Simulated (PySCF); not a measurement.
# C4H12BNS: a tour of settings

Which settings matter for C4H12BNS (`CSBNC(C)C`), and how do bad ones show?

Computed with PySCF 2.14.0, with density-fitted response routines of our own, on a single molecule in the gas phase. Atoms count from 0, in the outputs and in this text.

## 1. Starting geometry

19 atoms, charge 0, multiplicity 1; geometry from: GFN2-xTB.

Bonds of the start (Å): C0–S1 1.83, S1–B2 1.81, B2–N3 1.38, N3–C4 1.45, C4–C5 1.53, C4–C6 1.53, C0–H7 1.09, C0–H8 1.08, C0–H9 1.09, B2–H10 1.17, N3–H11 1.01, C4–H12 1.09, C5–H13 1.09, C5–H14 1.09, C5–H15 1.09, C6–H16 1.09, C6–H17 1.09, C6–H18 1.09.

## 2. Indirect couplings: PBE/6-311G**

The job: settings as JSON, then the geometry in Å.

```
{"job": {"kind": "j", "xc": "PBE", "basis": "6-311G**", "scf": {"diis": false, "max_cycle": 96}}, "charge": 0, "multiplicity": 1}
C      3.907478    -0.442511     0.509522
S      2.381187    -0.152631     1.468443
B      1.132203    -0.163063     0.163826
N     -0.190228     0.044306     0.503850
C     -1.339389     0.108253    -0.376505
C     -1.977645     1.497083    -0.308704
C     -2.355302    -0.973779    -0.006944
H      4.037569     0.356328    -0.213487
H      4.732535    -0.444506     1.214006
H      3.844651    -1.402354     0.006776
H      1.455278    -0.339655    -0.946898
H     -0.444183     0.195553     1.470759
H     -0.974721    -0.071459    -1.392887
H     -1.243299     2.259424    -0.557782
H     -2.353433     1.690129     0.694300
H     -2.805887     1.568408    -1.008463
H     -1.885929    -1.954323    -0.029035
H     -3.185190    -0.967362    -0.708733
H     -2.745499    -0.798592     0.993744
```

With the program's defaults for keys left out, this is: PBE/6-311G** indirect spin-spin coupling, non-relativistic, gas phase.

Run with:

```
OMP_NUM_THREADS=1 python probes_run.py task.json out
```

This one command runs all jobs of the session in turn.

Output:

```text
final grid: 143248 points
cycle   1  E = -636.9572227785  dE =  3.740e-01  |g| = 6.569e-01  |ddm| = 3.214e+00
cycle   2  E = -636.8212356064  dE =  1.360e-01  |g| = 9.720e-01  |ddm| = 1.380e+00
cycle   3  E = -636.3956313404  dE =  4.256e-01  |g| = 1.698e+00  |ddm| = 1.918e+00
cycle   4  E = -634.3638387435  dE =  2.032e+00  |g| = 2.997e+00  |ddm| = 4.135e+00
cycle   5  E = -618.7193447549  dE =  1.564e+01  |g| = 7.736e+00  |ddm| = 8.863e+00
cycle   6  E = -483.5638858963  dE =  1.352e+02  |g| = 1.412e+01  |ddm| = 3.118e+01
cycle   7  E = -305.0820916859  dE =  1.785e+02  |g| = 2.084e+01  |ddm| = 4.975e+01
cycle   8  E = -170.4416048405  dE =  1.346e+02  |g| = 4.261e+01  |ddm| = 5.149e+01
cycle   9  E = -179.0271286952  dE = -8.586e+00  |g| = 2.571e+01  |ddm| = 5.303e+01
cycle  10  E = -149.2915608841  dE =  2.974e+01  |g| = 4.197e+01  |ddm| = 5.249e+01
[... 76 cycles left out ...]
cycle  87  E = -179.9789481595  dE = -3.073e+01  |g| = 2.556e+01  |ddm| = 5.192e+01
cycle  88  E = -149.2481775982  dE =  3.073e+01  |g| = 4.196e+01  |ddm| = 5.192e+01
cycle  89  E = -179.9789481595  dE = -3.073e+01  |g| = 2.556e+01  |ddm| = 5.192e+01
cycle  90  E = -149.2481775982  dE =  3.073e+01  |g| = 4.196e+01  |ddm| = 5.192e+01
cycle  91  E = -179.9789481595  dE = -3.073e+01  |g| = 2.556e+01  |ddm| = 5.192e+01
cycle  92  E = -149.2481775982  dE =  3.073e+01  |g| = 4.196e+01  |ddm| = 5.192e+01
cycle  93  E = -179.9789481595  dE = -3.073e+01  |g| = 2.556e+01  |ddm| = 5.192e+01
cycle  94  E = -149.2481775982  dE =  3.073e+01  |g| = 4.196e+01  |ddm| = 5.192e+01
cycle  95  E = -179.9789481595  dE = -3.073e+01  |g| = 2.556e+01  |ddm| = 5.192e+01
cycle  96  E = -149.2481775982  dE =  3.073e+01  |g| = 4.196e+01  |ddm| = 5.192e+01
SCF not converged, last energy = -149.2481775982
```

Wall time 2.3 min (1 thread of Intel Xeon 6975P-C, shared host); peak memory 0.64 GiB.

**What went wrong.** The SCF swings between two densities 30.73 Eh apart: plain iteration without DIIS overshoots. Cure: turn DIIS on. Numbers printed on the way are no properties of the molecule.

## 3. Excited states and response: PBE0/def2-SVPD

Same as in step 2 but for these lines:

```diff
@@ -1,2 +1,2 @@
-{"job": {"kind": "j", "xc": "PBE", "basis": "6-311G**", "scf": {"diis": false, "max_cycle": 96}}, "charge": 0, "multiplicity": 1}
+{"job": {"kind": "uv", "xc": "PBE0", "basis": "def2-SVPD", "nstates": 3, "ntriplets": 5, "tda": false, "scf": {"level_shift": 0.3}}, "charge": 0, "multiplicity": 1}
 C      3.907478    -0.442511     0.509522
```

With the program's defaults for keys left out, this is: TDDFT PBE0/def2-SVPD, vertical, gas phase, core orbitals frozen in the response.

Output:

```text
final grid: 143248 points
cycle   1  E = -636.7436857971  dE =  5.066e-01  |g| = 4.070e-01  |ddm| = 6.718e+00
cycle   2  E = -636.7883889539  dE = -4.470e-02  |g| = 2.357e-01  |ddm| = 1.447e+00
cycle   3  E = -636.8007635077  dE = -1.237e-02  |g| = 4.356e-02  |ddm| = 5.352e-01
cycle   4  E = -636.8014351323  dE = -6.716e-04  |g| = 2.235e-02  |ddm| = 1.610e-01
cycle   5  E = -636.8015840743  dE = -1.489e-04  |g| = 5.345e-03  |ddm| = 6.436e-02
cycle   6  E = -636.8016006571  dE = -1.658e-05  |g| = 1.992e-03  |ddm| = 3.205e-02
cycle   7  E = -636.8016034985  dE = -2.841e-06  |g| = 8.014e-04  |ddm| = 1.448e-02
cycle   8  E = -636.8016040667  dE = -5.681e-07  |g| = 3.367e-04  |ddm| = 5.396e-03
cycle   9  E = -636.8016041784  dE = -1.118e-07  |g| = 1.464e-04  |ddm| = 2.775e-03
cycle  10  E = -636.8016042016  dE = -2.318e-08  |g| = 7.095e-05  |ddm| = 1.210e-03
cycle  11  E = -636.8016042069  dE = -5.285e-09  |g| = 3.204e-05  |ddm| = 5.791e-04
cycle  12  E = -636.8016042081  dE = -1.182e-09  |g| = 1.550e-05  |ddm| = 2.878e-04
cycle  13  E = -636.8016042083  dE = -2.724e-10  |g| = 7.793e-06  |ddm| = 1.375e-04
level shift removed, Fock matrix diagonalised once more
converged SCF energy = -636.8016042083

Static polarisability (au): isotropic 96.475, principal 80.051 83.531 125.841

Singlet excitations
state   eV       nm        f      main configurations
  1   5.6281    220.3   0.00018   H->L+1 0.70, H->L+2 0.21
  2   5.8761    211.0   0.23314   H->L 0.94
  3   5.9871    207.1   0.00566   H->L+2 0.73, H->L+1 0.20

Triplet excitations (Tamm-Dancoff, eV): 4.8756 5.2780 5.8642 6.2930 6.4035
```

Run time: 33 s. Hardware: 1 thread of Intel Xeon 6975P-C, shared host; peak memory 0.89 GiB.

Frontier orbitals and where they lie:

```csv
orbital,eV,atoms
HOMO−3,-9.68,"C4 26 %, H12 15 %, C6 14 %"
HOMO−2,-8.25,"N3 34 %, B2 18 %, S1 17 %"
HOMO−1,-8.16,"S1 55 %, B2 19 %, C0 9 %"
HOMO,-6.40,"S1 55 %, N3 18 %, C0 8 %"
LUMO,0.45,"B2 39 %, S1 20 %, N3 16 %"
LUMO+1,0.47,"S1 25 %, B2 14 %, H11 9 %"
LUMO+2,0.65,"S1 32 %, B2 19 %, C0 12 %"
```

With each of the 3 states as a Gaussian band of 0.4 eV half-width at 1/e, the curve within the window shown has maxima at 211 nm (ε 9,700) L/(mol cm). Beyond the last state computed it falls off for lack of states. The curve at chosen wavelengths:

nm, ε (L/mol/cm) and a bar:
```
      197       3415 ##########
      199       4593 ##############
      201       5852 ##################
      203       7085 ######################
      205       8176 #########################
      207       9014 ############################
      209       9519 ##############################
      211       9653 ##############################
      213       9421 #############################
      215       8866 ############################
      217       8063 #########################
      219       7099 ######################
      221       6062 ###################
      222       5541 #################
      224       4533 ##############
      226       3612 ###########
      228       2807 ########
      230       2131 ######
      232       1581 #####
      234       1149 ###
      236        819 ##
      238        573 #
      240        394 #
      242        266 
      244        177 
      246        116
```

Ground-state properties from the same run:

```csv
property,computed
dipole moment (D),1.55
polarisability (Å³),14.30
HOMO–LUMO gap (eV),6.84
−ε(HOMO) (eV),6.40
```

## 4. Shielding tensors: PBE0/pcSseg-1

Same as in step 3 but for these lines:

```diff
@@ -1,2 +1,2 @@
-{"job": {"kind": "uv", "xc": "PBE0", "basis": "def2-SVPD", "nstates": 3, "ntriplets": 5, "tda": false, "scf": {"level_shift": 0.3}}, "charge": 0, "multiplicity": 1}
+{"job": {"kind": "nmr", "xc": "PBE0", "basis": "pcSseg-1", "pop": true}, "charge": 0, "multiplicity": 1}
 C      3.907478    -0.442511     0.509522
```

Method: GIAO PBE0/pcSseg-1 NMR shielding, non-relativistic, gas phase.

Output:

```text
coarse grid: 15560 points
cycle   1  E = -636.9393367431  dE =  5.537e-01  |g| = 4.265e-01  |ddm| = 3.636e+00
cycle   2  E = -636.9412533794  dE = -1.917e-03  |g| = 4.421e-01  |ddm| = 7.695e-01
cycle   3  E = -636.9875857923  dE = -4.633e-02  |g| = 7.533e-02  |ddm| = 3.751e-01
cycle   4  E = -636.9887369263  dE = -1.151e-03  |g| = 2.949e-02  |ddm| = 8.139e-02
cycle   5  E = -636.9889165947  dE = -1.797e-04  |g| = 5.890e-03  |ddm| = 2.229e-02
cycle   6  E = -636.9889245507  dE = -7.956e-06  |g| = 1.671e-03  |ddm| = 7.203e-03
final grid: 143248 points
cycle   7  E = -637.0300580776  dE = -4.550e-05  |g| = 1.098e-02  |ddm| = 3.577e-02
cycle   8  E = -637.0300414014  dE =  1.668e-05  |g| = 1.365e-02  |ddm| = 2.019e-02
cycle   9  E = -637.0300879115  dE = -4.651e-05  |g| = 1.211e-03  |ddm| = 1.189e-02
cycle  10  E = -637.0300882281  dE = -3.166e-07  |g| = 2.986e-04  |ddm| = 1.005e-03
cycle  11  E = -637.0300882456  dE = -1.750e-08  |g| = 8.477e-05  |ddm| = 2.968e-04
cycle  12  E = -637.0300882473  dE = -1.709e-09  |g| = 2.788e-05  |ddm| = 1.066e-04
cycle  13  E = -637.0300882475  dE = -1.926e-10  |g| = 4.963e-06  |ddm| = 2.777e-05
converged SCF energy = -637.0300882475

GIAO shielding tensors (ppm)
atom      isotropic    diamagn.    paramagn.     s11        s22        s33       span
  0 C      169.758     250.023     -80.265    153.001    166.376    189.896     36.896
  1 S      581.933    1060.846    -478.913    475.656    583.421    686.721    211.064
  2 B       62.288     197.801    -135.513     24.126     60.873    101.864     77.738
  3 N      119.246     324.537    -205.290     24.251    158.430    175.058    150.807
  4 C      132.663     240.451    -107.788    114.878    123.468    159.643     44.764
  5 C      158.046     247.483     -89.437    139.570    148.895    185.672     46.102
  6 C      158.427     247.328     -88.901    140.159    149.270    185.852     45.693
  7 H       29.439      30.087      -0.648     23.830     27.867     36.621     12.790
  8 H       29.915      28.000       1.915     24.539     27.290     37.917     13.378
  9 H       29.428      29.957      -0.530     23.847     27.801     36.636     12.790
 10 H       26.449      34.270      -7.822     23.980     24.976     30.390      6.410
 11 H       28.332      36.181      -7.848     22.703     29.818     32.476      9.774
 12 H       28.357      32.353      -3.996     25.527     28.045     31.500      5.973
 13 H       30.316      30.440      -0.124     26.366     28.621     35.961      9.595
 14 H       30.803      30.532       0.271     28.194     29.047     35.169      6.975
 15 H       30.533      29.301       1.232     26.360     27.897     37.342     10.982
 16 H       30.311      30.264       0.047     26.353     28.559     36.020      9.667
 17 H       30.525      29.170       1.355     26.360     27.881     37.332     10.972
 18 H       30.806      30.405       0.401     28.140     29.066     35.211      7.071
```

Wall time 19 s (1 thread of Intel Xeon 6975P-C, shared host); peak memory 0.91 GiB.

The references, computed at this level on geometries of the same kind, shield at (ppm): ¹H TMS 31.72, ¹³C TMS 186.9, ¹⁵N NH3 267.7, ¹¹B BF3·OEt2 100.1, ³³S CS2 504. Their shielding less the atom's gives the shift. The references are single molecules in the gas phase, so shifts against H2O, NH3, PH3, H3PO4 or CFCl3 are not on the usual liquid scales and can be off by tens of ppm. Atoms listed in one row are averaged.

```csv
atoms,environment,σ (ppm),δ (ppm),δ scaled to CDCl3
C4,sp3 CH bonded to N,132.7,54.3,51.0
"C5, C6",methyl carbon,158.2,28.7,26.1
C0,methyl carbon bonded to S,169.8,17.2,10.4
H10,"hydrogen on a boron bonded to N, S",26.45,5.27,–
H11,"hydrogen on a nitrogen bonded to C, B",28.33,3.38,–
H12,hydrogen on an sp3 CH bonded to N,28.36,3.36,3.27
"H7, H8, H9",hydrogen on a methyl carbon bonded to S,29.59,2.12,2.11
"H13, H14, H15, H16, H17, H18",hydrogen on a methyl carbon,30.55,1.17,1.21
S1,"sulfur bonded to C, B",582,-78,–
B2,"boron bonded to N, S, H",62.3,37.8,–
N3,"nitrogen bonded to C, B, H",119.2,148.5,–
```

The scaled column applies a straight-line fit of computed shieldings to shifts measured in CDCl3, with any fitted terms for Cl, Br or S neighbours (root-mean-square error 0.16 ppm for H, 1.9 ppm for C).

The run also stored atomic charges by several schemes (e):

```csv
atoms,Mulliken,IAO,Hirshfeld,ESP fit
C0,-0.38,-0.49,-0.12,-0.34
S1,-0.25,0.03,-0.08,-0.30
B2,0.26,-0.05,0.07,0.39
N3,-0.47,-0.37,-0.17,-0.83
C4,-0.16,0.02,0.04,0.65
"C5, C6",-0.21,-0.43,-0.12,-0.60
```

Mayer bond orders: C0–S1 1.00, S1–B2 1.08, B2–N3 1.32, N3–C4 0.92, C4–C5 1.03, C4–C6 1.03.

## 5. Shielding tensors: B97-D/pcSseg-1

Same as in step 4 but for these lines:

```diff
@@ -1,2 +1,2 @@
-{"job": {"kind": "nmr", "xc": "PBE0", "basis": "pcSseg-1", "pop": true}, "charge": 0, "multiplicity": 1}
+{"job": {"kind": "nmr", "xc": "B97-D", "basis": "pcSseg-1", "pop": true, "grid": 0, "scf": {"level_shift": 2.0, "max_cycle": 57}}, "charge": 0, "multiplicity": 1}
 C      3.907478    -0.442511     0.509522
```

With the program's defaults for keys left out, this is: GIAO B97-D/pcSseg-1 NMR shielding, non-relativistic, gas phase.

Output:

```text
final grid: 15560 points
cycle   1  E = -636.8832873425  dE =  6.402e-01  |g| = 1.070e+00  |ddm| = 3.461e+00
cycle   2  E = -637.1463947267  dE = -2.631e-01  |g| = 4.746e-01  |ddm| = 5.074e-01
cycle   3  E = -637.2003570719  dE = -5.396e-02  |g| = 3.239e-01  |ddm| = 2.250e-01
cycle   4  E = -637.2258158429  dE = -2.546e-02  |g| = 2.345e-01  |ddm| = 1.606e-01
cycle   5  E = -637.2397561714  dE = -1.394e-02  |g| = 1.750e-01  |ddm| = 1.248e-01
cycle   6  E = -637.2473956562  dE = -7.639e-03  |g| = 1.375e-01  |ddm| = 1.001e-01
cycle   7  E = -637.2519755807  dE = -4.580e-03  |g| = 1.105e-01  |ddm| = 7.961e-02
cycle   8  E = -637.2549213488  dE = -2.946e-03  |g| = 8.950e-02  |ddm| = 6.464e-02
cycle   9  E = -637.2568284222  dE = -1.907e-03  |g| = 7.336e-02  |ddm| = 5.266e-02
cycle  10  E = -637.2580572052  dE = -1.229e-03  |g| = 6.199e-02  |ddm| = 4.311e-02
[... 37 cycles left out ...]
cycle  48  E = -637.2610940521  dE = -4.308e-08  |g| = 4.797e-04  |ddm| = 1.656e-04
cycle  49  E = -637.2610940858  dE = -3.368e-08  |g| = 4.259e-04  |ddm| = 1.460e-04
cycle  50  E = -637.2610941123  dE = -2.652e-08  |g| = 3.781e-04  |ddm| = 1.288e-04
cycle  51  E = -637.2610941332  dE = -2.087e-08  |g| = 3.357e-04  |ddm| = 1.136e-04
cycle  52  E = -637.2610941496  dE = -1.645e-08  |g| = 2.982e-04  |ddm| = 1.005e-04
cycle  53  E = -637.2610941627  dE = -1.302e-08  |g| = 2.639e-04  |ddm| = 8.875e-05
cycle  54  E = -637.2610941729  dE = -1.021e-08  |g| = 2.346e-04  |ddm| = 7.861e-05
cycle  55  E = -637.2610941809  dE = -8.051e-09  |g| = 2.087e-04  |ddm| = 6.944e-05
cycle  56  E = -637.2610941873  dE = -6.340e-09  |g| = 1.855e-04  |ddm| = 6.141e-05
cycle  57  E = -637.2610941923  dE = -5.016e-09  |g| = 1.647e-04  |ddm| = 5.434e-05
SCF not converged, last energy = -637.2610941923
```

Wall time 43 s (1 thread of Intel Xeon 6975P-C, shared host); peak memory 0.69 GiB.

**What went wrong.** The energy still falls at cycle 57 (gradient 1.6e-04): so large a level shift slows each step until the cap is reached. Cure: lower it to 0.1 to 0.3, or drop it. Numbers printed on the way are no properties of the molecule.

(Part 1 of 2 ends here.)
